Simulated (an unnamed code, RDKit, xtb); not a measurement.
# Isomers of C2H5F2Ga, a sample narrowed down, part 2 of 2

A sample of isomers of C2H5F2Ga is drawn. Aim: find which of them has the lowest free energy at 298.15 K, then its properties. The sample is small against all isomers, and the most stable one of this formula need not be in it.

Earlier steps stand in the parts before.

**7. Harmonic analysis of the finalists**

The lowest few in one piece go on as finalists (c261ct drops out). In this search the thermal terms come from GFN2-xTB at its own nearest minimum. The first, c261c:

Contents of start.xyz:

```xyz
10
c261c
C     -1.631746     0.847723     0.341813
C     -2.488864    -1.623689     2.878514
F      0.376459    -1.105565     1.793189
F     -3.812439    -1.214697     2.758624
Ga    -1.316156    -0.585527     1.645613
H     -1.030571     1.728411     0.618355
H     -2.691723     1.134445     0.290592
H     -1.298266     0.512451    -0.653138
H     -2.419752    -2.703562     2.653676
H     -2.159378    -1.488356     3.924737
```

Run with:

```bash
$ xtb start.xyz --gfn 2 --ohess tight
```

Output (excerpt; [...] marks lines left out):

```text
* xtb version 6.7.1
[...]
          :  # basis functions                  31          :
[...]
          :  # electrons                        30          :
[...]
          :  Hamiltonian                  GFN2-xTB          :
[...]
          :  net charge                          0          :
          :  unpaired electrons                  0          :
[...]
   *** convergence criteria satisfied after 12 iterations ***
[...]
   *** GEOMETRY OPTIMIZATION CONVERGED AFTER 7 ITERATIONS ***
[...]
   *** convergence criteria satisfied after 3 iterations ***
[...]
         ::                     SUMMARY                     ::
         :::::::::::::::::::::::::::::::::::::::::::::::::::::
         :: total energy             -17.535804116380 Eh    ::
         :: gradient norm              0.000175375533 Eh/a0 ::
         :: HOMO-LUMO gap              3.873577141910 eV    ::
         ::.................................................::
         :: SCC energy               -17.636286308066 Eh    ::
         :: -> isotropic ES            0.045018480953 Eh    ::
         :: -> anisotropic ES         -0.000409447605 Eh    ::
         :: -> anisotropic XC         -0.000207755492 Eh    ::
         :: -> dispersion             -0.004105027339 Eh    ::
         :: repulsion energy           0.100482191686 Eh    ::
         :: add. restraining           0.000000000000 Eh    ::
         :: total charge               0.000000000000 e     ::
         :::::::::::::::::::::::::::::::::::::::::::::::::::::
[...]
        15        2.0000           -0.4096179             -11.1463 (HOMO)
        16                         -0.2672665              -7.2727 (LUMO)
[...]
molecular dipole:
                 x           y           z       tot (Debye)
 q only:       -0.445       0.493      -0.378
   full:       -0.615       0.471      -0.322       2.133
molecular quadrupole (traceless):
[...]
          | TOTAL ENERGY              -17.535804116380 Eh   |
          | TOTAL ENTHALPY            -17.464020436833 Eh   |
          | TOTAL FREE ENERGY         -17.508381920272 Eh   |
          | GRADIENT NORM               0.000175469077 Eh/α |
[...]
```

**8. Thermal terms of the finalists**

As xtb prints them, at 298.15 K, with its own treatment of low modes:

| label | SMILES | spin | lowest mode (cm⁻¹) | zero-point (kcal/mol) | G − E (kcal/mol) |
| --- | --- | --- | --- | --- | --- |
| c261c | [CH3][Ga]([F])[CH2]F | singlet | 13 | 39.0 | 17.2 |
| c645b | [CH3][GaH][CH](F)F | singlet | 54i | 36.8 | 16.6 |

c645b keeps an imaginary mode, so the thermal terms were not taken at a true minimum.

**9. The final energy**

Single points at CCSD(T)/def2-SVP + MP2/def2-TZVPP - MP2/def2-SVP on the refined geometries decide the order.

c261c, CCSD(T)/def2-SVP:

Contents of input.yaml:

```yaml
crystal:
  periodic: [false, false, false]
  atoms:
    - {symbol: C, position_ang: [-1.631746, 0.847723, 0.341813]}
    - {symbol: C, position_ang: [-2.488864, -1.623689, 2.878514]}
    - {symbol: F, position_ang: [0.376459, -1.105565, 1.793189]}
    - {symbol: F, position_ang: [-3.812439, -1.214697, 2.758624]}
    - {symbol: Ga, position_ang: [-1.316156, -0.585527, 1.645613]}
    - {symbol: H, position_ang: [-1.030571, 1.728411, 0.618355]}
    - {symbol: H, position_ang: [-2.691723, 1.134445, 0.290592]}
    - {symbol: H, position_ang: [-1.298266, 0.512451, -0.653138]}
    - {symbol: H, position_ang: [-2.419752, -2.703562, 2.653676]}
    - {symbol: H, position_ang: [-2.159378, -1.488356, 3.924737]}
basis:
  gaussian:
    orbitals: def2-SVP
correlation:
  method: ccsd_t
  frozen_orbitals: {Ga: 9, F: 1, C: 1, H: 0}
```

Run with:

```bash
$ dft run input.yaml --threads 2 --pin off --max-ram 5220MiB --events-out events.jsonl --progress --plain --runs-dir runs
```

Output (excerpt; [...] marks lines left out):

```text
Warning: RAYON_NUM_THREADS=2 ignored (pool sized by the plan → 2); use --threads N
Functional definition: HF
  name "HF"
[...]
1131 factors; integrals over basis functions are off by at most 1.2e-3 eV
[...]
mean field -59874.24831582 eV, -2200.3380413833 hartree, gradient 1.3e-6 eV, S^2 0.000000; 0 other end points of the search recorded, 0 dependent functions left out
13 core orbitals not correlated: weight in the atoms' cores, before any rotation towards them, 1.000 or more for the frozen orbitals, at most 0.000 for the correlated occupied ones
reference -59874.24831582 eV, -2200.3380413833 hartree; 20, 20 occupied and 80, 80 virtual orbitals, 1131 factors
second order -23.55831645 eV of doubles, -0.00000000 eV of singles
cycle   1  -23.47189875 eV  change    8.6e-2 eV  update   1.2e-1
[...]
cycle   9  -24.22735928 eV  change   -1.2e-5 eV  update   2.8e-5
perturbative correction -0.59128845 eV, -0.0217294498 hartree
Total energy: -59899.06696355 eV, -2201.2501098647 hartree
```

It took 43 s on 2 threads of AMD EPYC (Zen 3), shared host; peak memory 0.6 GiB.

**10. c261c at MP2/def2-TZVPP**

Changes to input.yaml since step 9:

```diff
@@ -15,5 +15,5 @@
   gaussian:
-    orbitals: def2-SVP
+    orbitals: def2-TZVPP
 correlation:
-  method: ccsd_t
+  method: mp2
   frozen_orbitals: {Ga: 9, F: 1, C: 1, H: 0}
```

Run with:

```bash
$ dft run input.yaml --threads 2 --pin off --max-ram 5220MiB --events-out events.jsonl --progress --plain --runs-dir runs
```

Output:

```text
Warning: RAYON_NUM_THREADS=2 ignored (pool sized by the plan → 2); use --threads N
[... 2 set-up lines as earlier in the session ...]
  exchange = exact_x
  correlation = 0
1490 factors; integrals over basis functions are off by at most 1.2e-3 eV
mean field evaluation 1: about -59886.4056 eV, gradient 4.3e1 eV
mean field evaluation 2: about -59886.5322 eV, gradient 4.4e1 eV
mean field evaluation 4: about -59890.2502 eV, gradient 3.9e0 eV
mean field evaluation 8: about -59890.3103 eV, gradient 3.7e-1 eV
mean field -59890.31063119 eV, -2200.9283205857 hartree, gradient 3.7e-6 eV, S^2 0.000000; 0 other end points of the search recorded, 0 dependent functions left out
13 core orbitals not correlated: weight in the atoms' cores, before any rotation towards them, 1.000 or more for the frozen orbitals, at most 0.000 for the correlated occupied ones
reference -59890.31063119 eV, -2200.9283205857 hartree; 20, 20 occupied and 209, 209 virtual orbitals, 1490 factors
second order -29.27417101 eV of doubles, -0.00000000 eV of singles
Total energy: -59919.58480220 eV, -2202.0041265275 hartree
```

It took 16 s on 2 threads of AMD EPYC (Zen 3), shared host; peak memory 0.59 GiB.

**11. c645b at CCSD(T)/def2-SVP**

Contents of input.yaml:

```yaml
crystal:
  periodic: [false, false, false]
  atoms:
    - {symbol: C, position_ang: [-1.488619, 2.402417, -1.362962]}
    - {symbol: C, position_ang: [0.460865, -0.366220, -0.861240]}
    - {symbol: F, position_ang: [1.148794, 0.035649, -1.978722]}
    - {symbol: F, position_ang: [-0.474316, -1.301800, -1.263918]}
    - {symbol: Ga, position_ang: [-0.611004, 1.174956, -0.090432]}
    - {symbol: H, position_ang: [-1.380657, 3.450457, -1.041033]}
    - {symbol: H, position_ang: [-1.084579, 2.290121, -2.379605]}
    - {symbol: H, position_ang: [-2.569300, 2.179863, -1.391187]}
    - {symbol: H, position_ang: [-0.767480, 1.280717, 1.475928]}
    - {symbol: H, position_ang: [1.180223, -0.892536, -0.207364]}
basis:
  gaussian:
    orbitals: def2-SVP
correlation:
  method: ccsd_t
  frozen_orbitals: {Ga: 9, F: 1, C: 1, H: 0}
```

Run with:

```bash
$ dft run input.yaml --threads 2 --pin off --max-ram 5220MiB --events-out events.jsonl --progress --plain --runs-dir runs
```

Output (excerpt; [...] marks lines left out):

```text
Warning: RAYON_NUM_THREADS=2 ignored (pool sized by the plan → 2); use --threads N
[... 2 set-up lines as earlier in the session ...]
[...]
1131 factors; integrals over basis functions are off by at most 1.2e-3 eV
[...]
mean field -59872.56670388 eV, -2200.2762432842 hartree, gradient 3.0e-6 eV, S^2 0.000000; 0 other end points of the search recorded, 0 dependent functions left out
13 core orbitals not correlated: weight in the atoms' cores, before any rotation towards them, 1.000 or more for the frozen orbitals, at most 0.000 for the correlated occupied ones
reference -59872.56670388 eV, -2200.2762432842 hartree; 20, 20 occupied and 80, 80 virtual orbitals, 1131 factors
second order -23.44499545 eV of doubles, -0.00000000 eV of singles
cycle   1  -23.41746372 eV  change    2.8e-2 eV  update   1.2e-1
[...]
cycle   9  -24.19556823 eV  change   -1.8e-5 eV  update   4.5e-5
perturbative correction -0.60581190 eV, -0.0222631768 hartree
Total energy: -59897.36808401 eV, -2201.1876771930 hartree
```

It took 41 s on 2 threads of AMD EPYC (Zen 3), shared host; peak memory 0.61 GiB.

**12. Free energies and the winner**

Energies in kcal/mol from c261c; G adds the thermal terms to the CCSD(T)/def2-SVP + MP2/def2-TZVPP - MP2/def2-SVP energy. The columns left of the relaxed level are at the tight-binding geometries.

| label | SMILES | spin | GFN2-xTB | HF/STO-3G | r2SCAN-D4/def2-SVP | B3LYP/def2-SVP | HF/def2-SVP | MP2/def2-SVP | CCSD(T)/def2-SVP + MP2/def2-TZVPP - MP2/def2-SVP | G | share at equilibrium | T1 |
| --- | --- | --- | --- | --- | --- | --- | --- | --- | --- | --- | --- | --- |
| c261c | [CH3][Ga]([F])[CH2]F | singlet | 0.0 | 0.0 | 0.0 | 0.0 | 0.0 | 0.0 | 0.0 | 0.0 | 100.0 % | 0.012 |
| c645b | [CH3][GaH][CH](F)F | singlet | 47.9 | 20.6 | 42.0 | 36.9 | 38.8 | 41.4 | 40.6 | 39.9 | < 0.1 % | 0.012 |

Lowest found: c261c, `[CH3][Ga]([F])[CH2]F`, a singlet. Bond lengths: C2–F4 1.391 Å, C1–Ga5 1.963 Å, C2–Ga5 1.993 Å, F3–Ga5 1.777 Å, C1–H6 1.102 Å, C1–H7 1.099 Å, C1–H8 1.102 Å, C2–H9 1.105 Å, C2–H10 1.105 Å. Some angles: F4–C2–Ga5 110.7°, C1–Ga5–C2 134.1°, C1–Ga5–F3 115.0°, C2–Ga5–F3 110.9°, F4–C2–H9 109.2°, F4–C2–H10 109.2°, Ga5–C2–H9 110.3°, Ga5–C2–H10 110.3°, Ga5–C1–H6 109.2°, Ga5–C1–H7 112.1°.

```xyz
10

C    -1.6317    0.8477    0.3418
C    -2.4889   -1.6237    2.8785
F     0.3765   -1.1056    1.7932
F    -3.8124   -1.2147    2.7586
Ga   -1.3162   -0.5855    1.6456
H    -1.0306    1.7284    0.6184
H    -2.6917    1.1344    0.2906
H    -1.2983    0.5125   -0.6531
H    -2.4198   -2.7036    2.6537
H    -2.1594   -1.4884    3.9247
```

**13. Outcome**

The summary covers parts 1 to 2.

```
                                 quantity                                                                  value
                   lowest structure found                                          [CH3][Ga]([F])[CH2]F, singlet
                            next finalist                 [CH3][GaH][CH](F)F, singlet, 39.9 kcal/mol higher in G
share at equilibrium, among the finalists                                                                100.0 %
                                   funnel  9 starts, 5 minima at GFN2-xTB, 6 screening runs, 3 relaxed, 2 ranked
```

In words: `[CH3][Ga]([F])[CH2]F` comes out lowest. The margin of 39.9 kcal/mol over the next finalist is beyond the usual error of the last level; it says nothing of structures that weren't ranked. GFN2-xTB, HF/STO-3G, r2SCAN-D4/def2-SVP, B3LYP/def2-SVP, HF/def2-SVP and MP2/def2-SVP already put its bonding pattern lowest among the structures in one piece. Lowest found is not proven lowest: the search is finite, and each finalist counts with one conformer. Only 3 drawn patterns were tried, so whole families of isomers are missing, and the result ranks this sample alone.
